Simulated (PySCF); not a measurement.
# C₆H₆N₆Pt (+2): ligand-field states, part 2 of 2

PySCF 2.14.0. Atoms count from 0. The steps go on from the part before.

### 6 Ligand-field states: state-averaged CASSCF (polar angle and twist at [52, 30]°)

Job settings and geometry (Å):

```
{"job": {"kind": "lf", "basis": {"metal": "x2c-TZVPall", "ligand": "x2c-SVPall"}, "nevpt": true, "reuse": true}, "charge": 2, "metal": "Pt", "open_shell": "d8"}
Pt     0.000000     0.000000     0.000000
N      1.689775    -0.452774     1.366768
C      2.565109    -0.687319     2.074779
H      3.387162    -0.907587     2.739694
N     -0.452774     1.689775     1.366768
C     -0.687319     2.565109     2.074779
H     -0.907587     3.387162     2.739694
N     -1.237001    -1.237001     1.366768
C     -1.877790    -1.877790     2.074779
H     -2.479574    -2.479574     2.739694
N      1.689775     0.452774    -1.366768
C      2.565109     0.687319    -2.074779
H      3.387162     0.907587    -2.739694
N     -1.237001     1.237001    -1.366768
C     -1.877790     1.877790    -2.074779
H     -2.479574     2.479574    -2.739694
N     -0.452774    -1.689775    -1.366768
C     -0.687319    -2.565109    -2.074779
H     -0.907587    -3.387162    -2.739694
```

Level: state-averaged CASSCF of the metal d shell, SC-NEVPT2 on the averaged canonical orbitals, state-interaction spin-orbit coupling.

The log of the run:

```text
basis functions 279, electrons 160, active (8e, 5o)
start from the orbitals of the previous structure
stage 1: DIIS on the effective Fock matrix, level shift 0.30
cycle   1  E = -18959.9198598308  dE = -1.896e+04  max|g| = 4.488e+01
cycle   2  E = -18968.6658559901  dE = -8.746e+00  max|g| = 6.177e-01
cycle   3  E = -18969.4312161406  dE = -7.654e-01  max|g| = 1.730e-01
cycle   4  E = -18969.5301874080  dE = -9.897e-02  max|g| = 6.600e-02
cycle   5  E = -18969.5478083160  dE = -1.762e-02  max|g| = 3.664e-02
cycle   6  E = -18969.5513810335  dE = -3.573e-03  max|g| = 1.509e-02
cycle   7  E = -18969.5521655957  dE = -7.846e-04  max|g| = 8.737e-03
cycle   8  E = -18969.5523883168  dE = -2.227e-04  max|g| = 4.569e-03
cycle   9  E = -18969.5524634059  dE = -7.509e-05  max|g| = 2.423e-03
cycle  10  E = -18969.5524824658  dE = -1.906e-05  max|g| = 1.239e-03
cycle  11  E = -18969.5524910597  dE = -8.594e-06  max|g| = 6.091e-04
cycle  12  E = -18969.5524929583  dE = -1.899e-06  max|g| = 3.899e-04
cycle  13  E = -18969.5524935285  dE = -5.703e-07  max|g| = 2.552e-04
cycle  14  E = -18969.5524938410  dE = -3.125e-07  max|g| = 1.618e-04
cycle  15  E = -18969.5524939746  dE = -1.336e-07  max|g| = 9.429e-05
cycle  16  E = -18969.5524940170  dE = -4.244e-08  max|g| = 5.239e-05
cycle  17  E = -18969.5524940298  dE = -1.280e-08  max|g| = 3.378e-05
cycle  18  E = -18969.5524940334  dE = -3.583e-09  max|g| = 2.369e-05
cycle  19  E = -18969.5524940351  dE = -1.666e-09  max|g| = 1.928e-05
cycle  20  E = -18969.5524940358  dE = -7.130e-10  max|g| = 1.336e-05
cycle  21  E = -18969.5524940361  dE = -2.910e-10  max|g| = 1.026e-05
cycle  22  E = -18969.5524940363  dE = -1.528e-10  max|g| = 7.646e-06
converged average energy = -18969.5524940363

 mult deg   label        CASSCF/cm-1   NEVPT2/cm-1
   3   1   3A2                 0.0           0.0
   1   2   1E              11856.0        9743.5
   1   1   1A1             20938.9       17975.6
   3   1   3A1             16451.0       19224.4
   3   2   3E              17056.7       19962.8
   3   1   3A2             21169.7       23408.2
   3   2   3E              25926.6       27750.8
   1   2   1E              28001.6       29045.1
   1   1   1A1             28945.1       29803.3
   1   1   1A2             31711.4       32190.6
   1   2   1E              32485.6       33432.5
   3   2   3E              37133.3       41624.6
   3   1   3A2             39378.2       42743.7
   1   2   1E              47242.3       50759.9
   1   1   1A1             47270.6       51384.7
   1   2   1E              47846.6       51900.1
   1   1   1A1             66535.1       66530.5

spin-orbit levels / cm-1
      0.00  x1  3A2 0.91 3E 0.07
    213.14  x2  3A2 0.92 3E 0.04
   8818.24  x2  1E 0.83 3E 0.08 3A1 0.04
  16863.41  x1  1A1 0.69 3E 0.16 3A2 0.13
  17323.65  x2  3A1 0.44 3A2 0.31 3E 0.18
  18908.28  x2  3E 0.76 3E 0.14
  19252.65  x1  3A1 0.72 3E 0.11 3E 0.10
  20971.25  x2  3E 0.55 3A1 0.16 1E 0.11
  22081.89  x1  3E 0.55 3A2 0.25 1A1 0.08
  24194.77  x1  3E 0.86 3A1 0.14
  27430.97  x1  3A2 0.47 3E 0.31 1A1 0.09
  27993.70  x2  3A2 0.48 3E 0.24 3A1 0.13
  29277.15  x2  1E 0.34 3E 0.19 3E 0.13
  29400.69  x1  3E 0.72 3A1 0.13 1A2 0.09
  30449.36  x1  3E 0.72 1A1 0.15 3A2 0.05
  30987.70  x1  1A1 0.74 3A2 0.10 3A2 0.06
  31520.08  x2  3E 0.70 1E 0.11 1E 0.06
  32508.96  x2  3E 0.46 1E 0.22 3A2 0.07
  35333.28  x1  1A2 0.82 3E 0.15
  36354.21  x2  1E 0.87 3E 0.04
  42252.43  x1  3E 0.55 3A2 0.28 1A1 0.10
  44122.96  x1  3E 0.92 1A2 0.05
  45056.28  x2  3E 0.84 3A2 0.06 1E 0.03
  45755.39  x1  3A2 0.44 3E 0.25 1A1 0.15
  46085.34  x2  3A2 0.83 3E 0.09
  47561.32  x2  3E 0.69 1E 0.11 1E 0.09
  54588.60  x2  1E 0.88 3E 0.06
  56333.57  x1  1A1 0.81 3A2 0.11 3E 0.03
  56407.18  x2  1E 0.87 3E 0.06
  72131.76  x1  1A1 0.89 3E 0.04 3A2 0.04
```

It took 68 s on 1 thread of Arm Neoverse V2, shared host; peak memory 0.98 GiB.

Warnings kept with the result: strongly covalent, metal-shell active space is small for this complex.

Key values:

| quantity | value |
| --- | --- |
| spin-orbit constant ζ | 4257 cm⁻¹ |

Powder susceptibility:

| T (K) | χT (cm³ K/mol) | μ(eff) |
| --- | --- | --- |
| 2 | 0.021 | 0.41 |
| 20 | 0.214 | 1.31 |
| 100 | 0.993 | 2.82 |
| 300 | 1.502 | 3.47 |

### 7 Ligand-field states: state-averaged CASSCF (polar angle and twist at [50, 15]°)

Job settings and geometry (Å):

```
{"job": {"kind": "lf", "basis": {"metal": "x2c-TZVPall", "ligand": "x2c-SVPall"}, "nevpt": true, "reuse": true}, "charge": 2, "metal": "Pt", "open_shell": "d8"}
Pt     0.000000     0.000000     0.000000
N      1.686070    -0.221975     1.426988
C      2.559484    -0.336962     2.166194
H      3.379734    -0.444950     2.860405
N     -0.650799     1.571167     1.426988
C     -0.987924     2.385059     2.166194
H     -1.304529     3.149411     2.860405
N     -1.035271    -1.349191     1.426988
C     -1.571560    -2.048097     2.166194
H     -2.075205    -2.704460     2.860405
N      1.686070     0.221975    -1.426988
C      2.559484     0.336962    -2.166194
H      3.379734     0.444950    -2.860405
N     -1.035271     1.349191    -1.426988
C     -1.571560     2.048097    -2.166194
H     -2.075205     2.704460    -2.860405
N     -0.650799    -1.571167    -1.426988
C     -0.987924    -2.385059    -2.166194
H     -1.304529    -3.149411    -2.860405
```

Level: state-averaged CASSCF of the metal d shell, SC-NEVPT2 on the averaged canonical orbitals, state-interaction spin-orbit coupling.

The log of the run:

```text
basis functions 279, electrons 160, active (8e, 5o)
start from the orbitals of the previous structure
stage 1: DIIS on the effective Fock matrix, level shift 0.30
cycle   1  E = -18960.7368510030  dE = -1.896e+04  max|g| = 3.620e+01
cycle   2  E = -18968.7380314102  dE = -8.001e+00  max|g| = 5.649e-01
cycle   3  E = -18969.4418221402  dE = -7.038e-01  max|g| = 1.677e-01
cycle   4  E = -18969.5320129784  dE = -9.019e-02  max|g| = 7.016e-02
cycle   5  E = -18969.5476539994  dE = -1.564e-02  max|g| = 3.752e-02
cycle   6  E = -18969.5507969225  dE = -3.143e-03  max|g| = 1.487e-02
cycle   7  E = -18969.5514814836  dE = -6.846e-04  max|g| = 8.457e-03
cycle   8  E = -18969.5516759684  dE = -1.945e-04  max|g| = 4.534e-03
cycle   9  E = -18969.5517415846  dE = -6.562e-05  max|g| = 2.411e-03
cycle  10  E = -18969.5517582574  dE = -1.667e-05  max|g| = 1.233e-03
cycle  11  E = -18969.5517657476  dE = -7.490e-06  max|g| = 6.488e-04
cycle  12  E = -18969.5517674988  dE = -1.751e-06  max|g| = 3.953e-04
cycle  13  E = -18969.5517680398  dE = -5.410e-07  max|g| = 2.350e-04
cycle  14  E = -18969.5517683289  dE = -2.891e-07  max|g| = 1.573e-04
cycle  15  E = -18969.5517684360  dE = -1.071e-07  max|g| = 8.071e-05
cycle  16  E = -18969.5517684688  dE = -3.275e-08  max|g| = 4.416e-05
cycle  17  E = -18969.5517684781  dE = -9.357e-09  max|g| = 2.332e-05
cycle  18  E = -18969.5517684805  dE = -2.423e-09  max|g| = 1.181e-05
cycle  19  E = -18969.5517684815  dE = -9.313e-10  max|g| = 9.349e-06
converged average energy = -18969.5517684815

 mult deg   label        CASSCF/cm-1   NEVPT2/cm-1
   3   1   3A2                 0.0           0.0
   1   2   1E              11396.3        9396.3
   3   1   3A1             12850.6       15296.7
   3   2   3E              13788.9       16406.9
   1   1   1A1             19007.1       16615.5
   3   1   3A2             14561.8       16817.2
   1   2   1E              23408.9       24120.9
   3   2   3E              24333.4       25883.8
   1   1   1A1             26673.2       26952.9
   1   1   1A2             28200.3       28305.9
   1   2   1E              29937.0       30952.1
   3   2   3E              30525.7       34816.6
   3   1   3A2             35111.8       37446.2
   1   2   1E              41472.9       44133.0
   1   1   1A1             40936.5       44503.9
   1   2   1E              42534.2       46113.9
   1   1   1A1             61289.9       60769.5

spin-orbit levels / cm-1
      0.00  x1  3A2 0.87 3E 0.09
    733.29  x2  3A2 0.90 3E 0.05
   8655.23  x2  1E 0.76 3E 0.11 3A1 0.06
  12575.06  x2  3A2 0.45 3A1 0.44 3E 0.06
  15817.24  x1  1A1 0.43 3A2 0.38 3E 0.14
  16100.94  x2  3E 0.73 1E 0.09 3E 0.08
  16509.68  x1  3A1 0.83 3E 0.06 3E 0.05
  17412.77  x2  3E 0.67 1E 0.12 3E 0.06
  18659.64  x1  3A2 0.32 1A1 0.29 3E 0.26
  21310.51  x1  3E 0.97 3A1 0.03
  23311.14  x1  3E 0.60 3A2 0.18 3A2 0.08
  24418.89  x2  3A2 0.39 3A1 0.22 3E 0.20
  25626.32  x2  1E 0.38 3E 0.15 3A1 0.13
  27527.25  x1  3E 0.56 1A2 0.22 3A1 0.13
  27976.12  x1  1A1 0.47 3E 0.24 3E 0.14
  29041.68  x2  3E 0.78 1E 0.08 3E 0.06
  30075.09  x1  3E 0.46 1A1 0.29 1A1 0.14
  31005.70  x2  3E 0.63 1E 0.15 3E 0.05
  32341.73  x1  1A2 0.63 3E 0.34
  34330.07  x2  1E 0.86 3E 0.05 3E 0.04
  36986.39  x1  3E 0.52 3A2 0.26 1A1 0.09
  37844.95  x1  3E 0.84 1A2 0.11 3E 0.04
  38925.31  x2  3E 0.81 1E 0.06 1E 0.05
  38936.08  x1  3A2 0.42 3E 0.22 1A1 0.17
  41292.86  x2  3A2 0.90 3E 0.05
  43167.51  x2  3E 0.66 1E 0.12 1E 0.07
  48077.96  x2  1E 0.90 3E 0.05
  51014.07  x1  1A1 0.77 3A2 0.16 3E 0.04
  51599.81  x2  1E 0.85 3E 0.07 3E 0.04
  67085.00  x1  1A1 0.89 3A2 0.05 3E 0.03
```

Wall time 60 s (1 thread of Arm Neoverse V2, shared host); peak memory 1 GiB.

Key values:

| quantity | value |
| --- | --- |
| spin-orbit constant ζ | 4232 cm⁻¹ |

Powder susceptibility:

| T (K) | χT (cm³ K/mol) | μ(eff) |
| --- | --- | --- |
| 2 | 0.007 | 0.24 |
| 20 | 0.070 | 0.75 |
| 100 | 0.351 | 1.67 |
| 300 | 0.999 | 2.83 |

### 8 Ligand-field states: state-averaged CASSCF (polar angle and twist at [49.1, 0]°)

Job settings and geometry (Å):

```
{"job": {"kind": "lf", "basis": {"metal": "x2c-TZVPall", "ligand": "x2c-SVPall"}, "nevpt": true, "reuse": true}, "charge": 2, "metal": "Pt", "open_shell": "d8"}
Pt     0.000000     0.000000     0.000000
N      1.677995     0.000000     1.453525
C      2.547226     0.000000     2.206477
H      3.363548     0.000000     2.913597
N     -0.838997     1.453186     1.453525
C     -1.273613     2.205963     2.206477
H     -1.681774     2.912918     2.913597
N     -0.838997    -1.453186     1.453525
C     -1.273613    -2.205963     2.206477
H     -1.681774    -2.912918     2.913597
N      1.677995     0.000000    -1.453525
C      2.547226     0.000000    -2.206477
H      3.363548     0.000000    -2.913597
N     -0.838997     1.453186    -1.453525
C     -1.273613     2.205963    -2.206477
H     -1.681774     2.912918    -2.913597
N     -0.838997    -1.453186    -1.453525
C     -1.273613    -2.205963    -2.206477
H     -1.681774    -2.912918    -2.913597
```

With the program's defaults for keys left out, this is: state-averaged CASSCF of the metal d shell, SC-NEVPT2 on the averaged canonical orbitals, state-interaction spin-orbit coupling.

The log of the run:

```text
basis functions 279, electrons 160, active (8e, 5o)
start from the orbitals of the previous structure
stage 1: DIIS on the effective Fock matrix, level shift 0.30
cycle   1  E = -18961.5519175109  dE = -1.896e+04  max|g| = 3.535e+01
cycle   2  E = -18968.8109403997  dE = -7.259e+00  max|g| = 5.383e-01
cycle   3  E = -18969.4523280127  dE = -6.414e-01  max|g| = 1.596e-01
cycle   4  E = -18969.5337241328  dE = -8.140e-02  max|g| = 6.094e-02
cycle   5  E = -18969.5475161970  dE = -1.379e-02  max|g| = 2.971e-02
cycle   6  E = -18969.5502461373  dE = -2.730e-03  max|g| = 1.466e-02
cycle   7  E = -18969.5508442761  dE = -5.981e-04  max|g| = 8.822e-03
cycle   8  E = -18969.5510273767  dE = -1.831e-04  max|g| = 4.764e-03
cycle   9  E = -18969.5510819831  dE = -5.461e-05  max|g| = 2.533e-03
cycle  10  E = -18969.5510974535  dE = -1.547e-05  max|g| = 1.267e-03
cycle  11  E = -18969.5511039597  dE = -6.506e-06  max|g| = 6.733e-04
cycle  12  E = -18969.5511055251  dE = -1.565e-06  max|g| = 4.085e-04
cycle  13  E = -18969.5511060119  dE = -4.868e-07  max|g| = 2.436e-04
cycle  14  E = -18969.5511062729  dE = -2.610e-07  max|g| = 1.574e-04
cycle  15  E = -18969.5511063666  dE = -9.373e-08  max|g| = 7.844e-05
cycle  16  E = -18969.5511063939  dE = -2.732e-08  max|g| = 4.150e-05
cycle  17  E = -18969.5511064017  dE = -7.753e-09  max|g| = 2.190e-05
cycle  18  E = -18969.5511064038  dE = -2.085e-09  max|g| = 1.122e-05
cycle  19  E = -18969.5511064046  dE = -8.513e-10  max|g| = 1.072e-05
cycle  20  E = -18969.5511064050  dE = -3.492e-10  max|g| = 7.037e-06
converged average energy = -18969.5511064050

 mult deg   label        CASSCF/cm-1   NEVPT2/cm-1
   3   1   3A2'                0.0           0.0
   1   2   1E'             11036.7        9134.2
   3   1   3A1''           10962.8       13338.5
   3   1   3A2''           10995.8       13353.1
   3   2   3E''            12012.4       14567.3
   1   1   1A1'            17657.7       15596.7
   1   2   1E''            20782.0       21450.7
   3   2   3E''            24150.7       24583.8
   1   1   1A1''           25689.0       25777.3
   1   1   1A2''           26346.3       26363.4
   1   2   1E''            28557.7       29678.0
   3   2   3E'             26546.0       31894.4
   3   1   3A2'            32986.3       34988.3
   1   1   1A1'            37673.1       41044.9
   1   2   1E'             38692.6       41073.9
   1   2   1E'             39975.2       43383.1
   1   1   1A1'            58770.7       58122.1

spin-orbit levels / cm-1
      0.00  x1  3A2' 0.85 3E'' 0.11 1A1' 0.04
   1272.33  x2  3A2' 0.89 3E'' 0.08
   8571.99  x2  1E' 0.72 3E'' 0.13 3E'' 0.06
  10032.46  x2  3A2'' 0.50 3A1'' 0.49
  14918.44  x2  3E'' 0.63 1E'' 0.27 3E'' 0.03
  15408.47  x1  3A2'' 0.89 3E' 0.07 1A1'' 0.04
  15417.44  x1  3A1'' 0.89 3E' 0.07 1A2'' 0.04
  15672.98  x2  3E'' 0.80 1E' 0.09 3E' 0.05
  16699.68  x1  1A1' 0.72 3E'' 0.16 3E'' 0.09
  20005.75  x1  3E'' 1.00
  21418.29  x1  3E'' 0.76 3A2' 0.13 3E'' 0.05
  23184.99  x2  3A2'' 0.40 3A1'' 0.40 3E'' 0.09
  23435.07  x2  1E'' 0.34 3E'' 0.27 3E'' 0.19
  26914.82  x2  3E'' 0.79 1E' 0.13 1E' 0.03
  27672.18  x1  1A1'' 0.65 3E' 0.25 3A2'' 0.10
  28041.93  x1  1A2'' 0.62 3E' 0.29 3A1'' 0.09
  30172.91  x1  3E'' 1.00
  30400.42  x2  3E'' 0.68 1E'' 0.24 3E' 0.06
  30785.77  x1  3E'' 0.70 1A1' 0.20 1A1' 0.04
  33738.34  x2  1E'' 0.93 3E'' 0.04
  34322.30  x1  3E' 0.68 1A1'' 0.31
  34515.14  x1  3E' 0.64 1A2'' 0.35
  34897.04  x1  3A2' 0.72 1A1' 0.19 1A1' 0.05
  35974.22  x2  3E' 0.78 1E' 0.10 3E'' 0.06
  39337.45  x2  3A2' 0.93
  42493.70  x2  3E' 0.80 1E'' 0.11 3E'' 0.05
  45132.68  x2  1E' 0.97
  48677.20  x1  1A1' 0.74 3A2' 0.18 3E'' 0.05
  49627.96  x2  1E' 0.83 3E' 0.10 3E'' 0.03
  64858.45  x1  1A1' 0.89 3A2' 0.05 3E'' 0.05
```

Run time: 61 s. Hardware: 1 thread of Arm Neoverse V2, shared host; peak memory 0.99 GiB.

In short:

| quantity | value |
| --- | --- |
| spin-orbit constant ζ | 4222 cm⁻¹ |

Powder susceptibility:

| T (K) | χT (cm³ K/mol) | μ(eff) |
| --- | --- | --- |
| 2 | 0.004 | 0.19 |
| 20 | 0.045 | 0.60 |
| 100 | 0.225 | 1.34 |
| 300 | 0.673 | 2.32 |

### 9 The runs side by side

From the NEVPT2 states (cm⁻¹; the spread is that of the fitted one-electron ligand-field levels):

| step | setting | ground state | next state | orbital spread | Racah B | ζ | μ(eff), 300 K |
| --- | --- | --- | --- | --- | --- | --- | --- |
| 2 | as given | 3A2g | 1Eg at 9983 | 23396 | 793 | 4297 | 3.48 |
| 3 | polar angle and twist at [50, 60] | 3A2g | 1Eg at 9949 | 23378 | 790 | 4294 | 3.48 |
| 4 | polar angle and twist at [59, 60] | 3A2g | 1Eg at 9948 | 23416 | 790 | 4295 | 3.48 |
| 5 | polar angle and twist at [54.7356, 45] | 3A2 | 1E at 9934 | 22604 | 792 | 4285 | 3.50 |
| 6 | polar angle and twist at [52, 30] | 3A2 | 1E at 9744 | 20614 | 781 | 4257 | 3.47 |
| 7 | polar angle and twist at [50, 15] | 3A2 | 1E at 9396 | 18580 | 751 | 4232 | 2.83 |
| 8 | polar angle and twist at [49.1, 0] | 3A2' | 1E' at 9134 | 17956 | 645 | 4222 | 2.32 |

### 10 Outcome

The summary covers parts 1 to 2.

```
                                                         quantity       value
            spin-orbit constant ζ (step 2, state-averaged CASSCF)   4297 cm⁻¹
ground multiplicity, μ(eff) at 300 K (step 2, 6 donors at 2.22 Å)  3, 3.48 μB
ground multiplicity, μ(eff) at 300 K (step 3, 6 donors at 2.22 Å)  3, 3.48 μB
ground multiplicity, μ(eff) at 300 K (step 4, 6 donors at 2.22 Å)  3, 3.48 μB
ground multiplicity, μ(eff) at 300 K (step 5, 6 donors at 2.22 Å)  3, 3.50 μB
ground multiplicity, μ(eff) at 300 K (step 6, 6 donors at 2.22 Å)  3, 3.47 μB
ground multiplicity, μ(eff) at 300 K (step 7, 6 donors at 2.22 Å)  3, 2.83 μB
ground multiplicity, μ(eff) at 300 K (step 8, 6 donors at 2.22 Å)  3, 2.32 μB
```

**Reading.** In step 2, χT goes from 1.50 at 2 K to 1.52 cm³ K/mol at 300 K: nearly flat, so one level governs the whole range. The spread of the ligand-field levels runs from 17956 cm⁻¹ (polar angle and twist at [49.1, 0]) to 23416 cm⁻¹ (polar angle and twist at [59, 60]); μ(eff) at 300 K: 2.32 to 3.50 μB. The bonding is strongly covalent, and an active space of the metal's shell alone is small for it, so these values are rough.
